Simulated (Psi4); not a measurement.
# SnTe (SMILES [Sn][Te]): HSE06/def2-TZVPPD (core potential)

Aim: the vertical ionisation energy of SnTe at HSE06/def2-TZVPPD (core potential), from 2 runs. 

Program for the calculation: Psi4 1.11.

1 further run of the same task is left out (set aside as unsound or not needed).

## (1) The molecule

The species is SnTe (2 atoms), meant as a singlet with charge 0. As SMILES, `[Sn][Te]`. Geometry: relaxed at PBE0-D4/def2-TZVP.

Bond lengths: Sn1–Te2 2.518 Å.

## (2) Energy and forces at HSE06/def2-TZVPPD (core potential)

The input, job.json:

```json
{
 "schema_name": "qcschema_input",
 "schema_version": 1,
 "molecule": {
  "schema_name": "qcschema_molecule",
  "schema_version": 2,
  "symbols": ["Sn", "Te"],
  "geometry": [0.0, 0.0, 0.01783901, 0.0, 0.0, 4.77596153],
  "molecular_charge": 0,
  "molecular_multiplicity": 1,
  "fix_symmetry": "c1"
 },
 "driver": "gradient",
 "model": {
  "method": "hse06",
  "basis": "def2-TZVPPD"
 },
 "keywords": {
  "puream": true,
  "e_convergence": 1e-09,
  "d_convergence": 1e-08,
  "scf_type": "pk",
  "dft_radial_points": 99,
  "dft_spherical_points": 590,
  "scf_properties": ["LOWDIN_CHARGES", "QUADRUPOLE", "WIBERG_LOWDIN_INDICES"]
 }
}
```

The run is started by

```sh
$ psi4 --qcschema job.json -n 1 --memory 1600MB
```

stdout:

```text
Psi4 1.11 release

gradient() will perform analytic gradient computation.

   => Loading Basis Set <=

    Name: DEF2-TZVPPD
    Role: ORBITAL
    Keyword: BASIS

    !!!  WARNING: ECP capability is in beta. Please check occupations closely.  !!!

         ---------------------------------------------------------
                                   SCF
                              RKS Reference
                        1 Threads,   1525 MiB Core
         ---------------------------------------------------------

  ==> Geometry <==

    Molecular point group: c1
    Full point group: C_inf_v

    Geometry (in Bohr), charge = 0, multiplicity = 1:

       Center              X                  Y                   Z               Mass
    ------------   -----------------  -----------------  -----------------  -----------------
         SN           0.000000000000     0.000000000000    -2.474334984837   119.902201630000
         TE           0.000000000000     0.000000000000     2.283787535163   129.906222748000

  Running in c1 symmetry.

  Rotational constants: A = ************  B =      0.04265  C =      0.04265 [cm^-1]
  Rotational constants: A = ************  B =   1278.47918  C =   1278.47918 [MHz]
  Nuclear repulsion =  110.968138752341318

  Charge       = 0
  Multiplicity = 1
  Electrons    = 46
  Nalpha       = 23
  Nbeta        = 23

  ==> Algorithm <==

  SCF Algorithm Type is PK.
  DIIS enabled.
  MOM disabled.
  Fractional occupation disabled.
  Guess Type is SAD.
  Energy threshold   = 1.00e-09
  Density threshold  = 1.00e-08
  Integral threshold = 1.00e-12

  ==> Primary Basis <==

  Basis Set: DEF2-TZVPPD
    Blend: DEF2-TZVPPD
    Number of shells: 37
    Number of basis functions: 115
    Number of Cartesian functions: 135
    Spherical Harmonics?: true
    Max angular momentum: 3

  Core potential: DEF2-TZVPPD
    Number of shells: 8
    Number of ECP primitives: 36
    Number of ECP core electrons: 56
    Max angular momentum: 3

  ==> DFT Potential <==

   => LibXC <=

    Version 7.1.2

   => Composite Functional: HSE06 <=

    HSE06 Hyb-GGA Exchange-Correlation Functional

    Deriv               =              1
    GGA                 =           TRUE
    Meta                =          FALSE

    Exchange Hybrid     =           TRUE
    MP2 Hybrid          =          FALSE

   => Exchange Functionals <=

    1.0000   short-range part of the PBE (default w=0 gives PBEh) [omega = 0.1100]
    -0.2500   short-range part of the PBE (default w=0 gives PBEh) [omega = 0.1100]

   => Exact (HF) Exchange <=

    -0.2500            HF,LR [omega = 0.1100]
    0.2500               HF

   => Correlation Functionals <=

    1.0000   Perdew, Burke & Ernzerhof

   => LibXC Density Thresholds  <==

    XC_HYB_GGA_XC_HSE06:  1.00E-15

   => Molecular Quadrature <=

    Radial Scheme          =       TREUTLER
    Pruning Scheme         =           NONE
    Nuclear Scheme         =       TREUTLER

    Blocking Scheme        =         OCTREE
    BS radius alpha        =              1
    Pruning alpha          =              1
    Radial Points          =             99
    Spherical Points       =            590
    Total Points           =         112671
    Total Blocks           =           1018
    Max Points             =            256
    Max Functions          =            110
    Weights Tolerance      =       1.00E-15

  ==> Integral Setup <==

  Using in-core PK algorithm.
   Calculation information:
      Number of atoms:                   2
      Number of AO shells:              37
      Number of primitives:             64
      Number of atomic orbitals:       135
      Number of basis functions:       115

      Integral cutoff                 1.00e-12
      Number of threads:                 1

  Performing in-core PK
  Using 66743355 doubles for integral storage.
  We computed 234062 shell quartets total.
  Whereas there are 247456 unique shell quartets.

  Computing range-separated integrals for PK
  We computed 234062 wK shell quartets total.
  Whereas there are 247456 wK unique shell quartets.

  ==> DiskJK: Disk-Based J/K Matrices <==

    J tasked:                  Yes
    K tasked:                  Yes
    wK tasked:                 Yes
    Omega:               1.100E-01
    Memory [MiB]:             1029
    Schwarz Cutoff:          1E-12

  Cached 33.4% of DFT collocation blocks in 0.095 [GiB].

  Minimum eigenvalue in the overlap matrix is 6.2929776399E-04.
  Reciprocal condition number of the overlap matrix is 1.2451733430E-04.
    Using symmetric orthogonalization.

  ==> Pre-Iterations <==

  SCF Guess: Superposition of Atomic Densities via on-the-fly atomic UHF (no occupation information).

   -------------------------
    Irrep   Nso     Nmo
   -------------------------
     A        115     115
   -------------------------
    Total     115     115
   -------------------------

  ==> Iterations <==

                        Total Energy        Delta E     RMS |[F,P]|

   @RKS iter SAD:  -479.69981287127899   -4.79700e+02   0.00000e+00
   @RKS iter   1:  -481.28738764958433   -1.58757e+00   1.24884e-02 ADIIS/DIIS
   @RKS iter   2:  -477.77737852400128    3.51001e+00   2.10215e-02 ADIIS/DIIS
   @RKS iter   3:  -482.11293787599357   -4.33556e+00   5.41945e-03 ADIIS/DIIS
   @RKS iter   4:  -481.54375047007193    5.69187e-01   8.57974e-03 ADIIS/DIIS
   @RKS iter   5:  -482.39918682892215   -8.55436e-01   7.93444e-04 ADIIS/DIIS
   @RKS iter   6:  -482.39178644972554    7.40038e-03   9.26191e-04 ADIIS/DIIS
   @RKS iter   7:  -482.40117552771693   -9.38908e-03   2.30450e-04 ADIIS/DIIS
   @RKS iter   8:  -482.40181954366398   -6.44016e-04   3.09917e-05 DIIS
   @RKS iter   9:  -482.40182496316345   -5.41950e-06   1.70490e-05 DIIS
   @RKS iter  10:  -482.40182729443507   -2.33127e-06   3.64100e-06 DIIS
   @RKS iter  11:  -482.40182746839122   -1.73956e-07   6.61762e-07 DIIS
   @RKS iter  12:  -482.40182747448188   -6.09066e-09   1.11742e-07 DIIS
   @RKS iter  13:  -482.40182747442856    5.33191e-11   1.35510e-08 DIIS
   @RKS iter  14:  -482.40182747441133    1.72236e-11   5.89216e-09 DIIS
  Energy and wave function converged.

  ==> Post-Iterations <==

   Electrons on quadrature grid:
      Ntotal   =   46.0000005097 ; deviation = 5.097e-07

    Orbital Energies [Eh]
    ---------------------

    Doubly Occupied:

       1A     -6.285387     2A     -5.150192     3A     -4.405656
       4A     -4.405595     5A     -4.405595     6A     -3.483899
       7A     -3.483899     8A     -3.475898     9A     -1.582578
      10A     -1.581049    11A     -1.581049    12A     -1.580677
      13A     -1.580677    14A     -1.047086    15A     -1.047086
      16A     -1.041609    17A     -1.040534    18A     -1.040534
      19A     -0.604140    20A     -0.422947    21A     -0.242527
      22A     -0.232042    23A     -0.232042

    Virtual:

      24A     -0.111927    25A     -0.111927    26A     -0.018383
      27A     -0.001717    28A      0.023493    29A      0.023493
      30A      0.039863    31A      0.043403    32A      0.043403
      33A      0.061820    34A      0.069934    35A      0.069934
      36A      0.110637    37A      0.110856    38A      0.110856
      39A      0.117205    40A      0.117205    41A      0.147452
      42A      0.147452    43A      0.160248    44A      0.215506
      45A      0.242864    46A      0.248081    47A      0.248081
      48A      0.262508    49A      0.262508    50A      0.277633
      51A      0.277633    52A      0.337804    53A      0.358596
      54A      0.358596    55A      0.404113    56A      0.404113
      57A      0.434518    58A      0.444661    59A      0.658406
      60A      0.674614    61A      0.674614    62A      0.695390
      63A      0.695390    64A      0.705148    65A      0.705148
      66A      0.721532    67A      0.736990    68A      0.736990
      69A      0.832624    70A      0.832624    71A      0.906390
      72A      0.906390    73A      0.959321    74A      1.048056
      75A      1.048056    76A      1.083688    77A      1.150217
      78A      1.150217    79A      1.168604    80A      1.168604
      81A      1.169679    82A      1.231060    83A      1.231060
      84A      1.469937    85A      1.469938    86A      1.510365
      87A      1.514660    88A      1.514660    89A      1.638005
      90A      2.233121    91A      2.233121    92A      2.257422
      93A      2.257422    94A      2.359379    95A      2.359379
      96A      2.513691    97A      2.866605    98A      2.866605
      99A      2.889760   100A      2.889761   101A      2.984847
     102A      2.996561   103A      2.996561   104A      3.338117
     105A      3.999499   106A     36.158404   107A     36.759091
     108A     36.759091   109A     36.932328   110A     38.822004
     111A     38.822004   112A     38.948717   113A     40.926799
     114A    104.674430   115A    113.535937

    Final Occupation by Irrep:
              A
    DOCC [    23 ]
    NA   [    23 ]
    NB   [    23 ]

  @RKS Final Energy:  -482.40182747441133

   => Energetics <=

    Nuclear Repulsion Energy =            110.9681387523413179
    One-Electron Energy =               -1065.4308413137480329
    Two-Electron Energy =                 502.3950847505540764
    DFT Exchange-Correlation Energy =     -30.3342096635587239
    Empirical Dispersion Energy =           0.0000000000000000
    VV10 Nonlocal Energy =                  0.0000000000000000
    Total Energy =                       -482.4018274744113342

Computation Completed

Properties will be evaluated at   0.000000,   0.000000,   0.000000 [a0]

Properties computed using the SCF density matrix

 Multipole Moments:

 ------------------------------------------------------------------------------------
     Multipole            Electronic (a.u.)      Nuclear  (a.u.)        Total (a.u.)
 ------------------------------------------------------------------------------------

 L = 1.  Multiply by 2.5417464519 to convert [e a0] to [Debye]
 Dipole X            :          0.0000000            0.0000000            0.0000000
 Dipole Y            :          0.0000000            0.0000000            0.0000000
 Dipole Z            :         -1.3227134            0.3755312           -0.9471822
 Magnitude           :                                                    0.9471822

 L = 2.  Multiply by 1.3450342976 to convert [e a0^2] to [Debye ang]
 Quadrupole XX       :        -37.9831441            0.0000000          -37.9831441
 Quadrupole XY       :         -0.0000000            0.0000000           -0.0000000
 Quadrupole XZ       :         -0.0000001            0.0000000           -0.0000001
 Quadrupole YY       :        -37.9831441            0.0000000          -37.9831441
 Quadrupole YZ       :         -0.0000001            0.0000000           -0.0000001
 Quadrupole ZZ       :       -296.9720684          259.8677917          -37.1042767
 Traceless XX        :         86.3296414          -86.6225972           -0.2929558
 Traceless YY        :         86.3296414          -86.6225972           -0.2929558
 Traceless ZZ        :       -172.6592829          173.2451945            0.5859116

 ------------------------------------------------------------------------------------
  Lowdin Charges: (a.u.)
   Center  Symbol    Alpha    Beta     Spin     Total
       1    SN    10.94211 10.94211  0.00000  0.11578
       2    TE    12.05789 12.05789  0.00000 -0.11578

  Total alpha = 23.00000, Total beta = 23.00000, Total charge =  0.00000

  Wiberg Bond Indices using Orthogonal Lowdin Orbitals:

  Irrep: 1 Size: 2 x 2

                 1                   2

    1     0.00000000000000     3.49880537369708
    2     3.49880537369708     0.00000000000000

  Atomic Valences:

 #  #
 Irrep: 1
      1:    3.498805373697082
      2:    3.498805373697082

	total time  =         30 seconds =       0.50 minutes

         ------------------------------------------------------------
                                   SCF GRAD
         ------------------------------------------------------------

  ==> Geometry <==

    Molecular point group: c1
    Full point group: C_inf_v

    Geometry (in Bohr), charge = 0, multiplicity = 1:

       Center              X                  Y                   Z               Mass
    ------------   -----------------  -----------------  -----------------  -----------------
         SN           0.000000000000     0.000000000000    -2.474334984837   119.902201630000
         TE           0.000000000000     0.000000000000     2.283787535163   129.906222748000

  Nuclear repulsion =  110.968138752341318

  ==> Basis Set <==

  Basis Set: DEF2-TZVPPD
    Blend: DEF2-TZVPPD
    Number of shells: 37
    Number of basis functions: 115
    Number of Cartesian functions: 135
    Spherical Harmonics?: true
    Max angular momentum: 3

  Core potential: DEF2-TZVPPD
    Number of shells: 8
    Number of ECP primitives: 36
    Number of ECP core electrons: 56
    Max angular momentum: 3

  ==> DirectJKGrad: Integral-Direct SCF Gradients <==

    Gradient:                    1
    J tasked:                  Yes
    K tasked:                  Yes
    wK tasked:                 Yes
    Omega:               1.100E-01
    Integrals threads:           1
    Schwarz Cutoff:          1E-12

  ==> DFT Potential <==

   => LibXC <=

    Version 7.1.2

   => Composite Functional: HSE06 <=

    HSE06 Hyb-GGA Exchange-Correlation Functional

    Deriv               =              1
    GGA                 =           TRUE
    Meta                =          FALSE

    Exchange Hybrid     =           TRUE
    MP2 Hybrid          =          FALSE

   => Exchange Functionals <=

    1.0000   short-range part of the PBE (default w=0 gives PBEh) [omega = 0.1100]
    -0.2500   short-range part of the PBE (default w=0 gives PBEh) [omega = 0.1100]

   => Exact (HF) Exchange <=

    -0.2500            HF,LR [omega = 0.1100]
    0.2500               HF

   => Correlation Functionals <=

    1.0000   Perdew, Burke & Ernzerhof

   => LibXC Density Thresholds  <==

    XC_HYB_GGA_XC_HSE06:  1.00E-15

   => Molecular Quadrature <=

    Radial Scheme          =       TREUTLER
    Pruning Scheme         =           NONE
    Nuclear Scheme         =       TREUTLER

    Blocking Scheme        =         OCTREE
    BS radius alpha        =              1
    Pruning alpha          =              1
    Radial Points          =             99
    Spherical Points       =            590
    Total Points           =         112671
    Total Blocks           =           1018
    Max Points             =            256
    Max Functions          =            110
    Weights Tolerance      =       1.00E-15

  -Total Gradient:
     Atom            X                  Y                   Z
    ------   -----------------  -----------------  -----------------
       1        0.000000000451     0.000000000115     0.001822689889
       2        0.000000003851    -0.000000004185    -0.001809559942

	total time  =         41 seconds =       0.68 minutes

    Psi4 run time: 0:01:10.47
```

The result, in JSON:

```text
{
 "driver": "gradient",
 "model": {
  "method": "hse06",
  "basis": "def2-TZVPPD"
 },
 "success": true,
 "return_result": [4.5060691822901126e-10, 1.1519880146796877e-10, 0.001822689889036222, 3.850797675638523e-09, -4.1846130517362395e-09, -0.0018095599423443298],
 "properties": {
  "calcinfo_nbasis": 115,
  "calcinfo_nmo": 115,
  "calcinfo_nalpha": 23,
  "calcinfo_nbeta": 23,
  "calcinfo_natom": 2,
  "nuclear_repulsion_energy": 110.96813875234132,
  "return_energy": -482.40182747441133,
  "return_gradient": [4.5060691822901126e-10, 1.1519880146796877e-10, 0.001822689889036222, 3.850797675638523e-09, -4.1846130517362395e-09, -0.0018095599423443298],
  "scf_one_electron_energy": -1065.430841313748,
  "scf_two_electron_energy": 502.3950847505541,
  "scf_xc_energy": -30.334209663558724,
  "scf_dipole_moment": [6.071284144277036e-09, 3.8085243978832427e-10, -0.9471822073941514],
  "scf_total_energy": -482.40182747441133,
  "scf_total_gradient": [4.5060691822901126e-10, 1.1519880146796877e-10, 0.001822689889036222, 3.850797675638523e-09, -4.1846130517362395e-09, -0.0018095599423443298],
  "scf_iterations": 14
 }
}
```

It took 72 s on 1 thread of Intel Xeon Platinum 8259CL at 2.50GHz (Skylake/Cascade Lake), shared host; peak memory 0.81 GiB.

(Continued in part 2 of 2.)
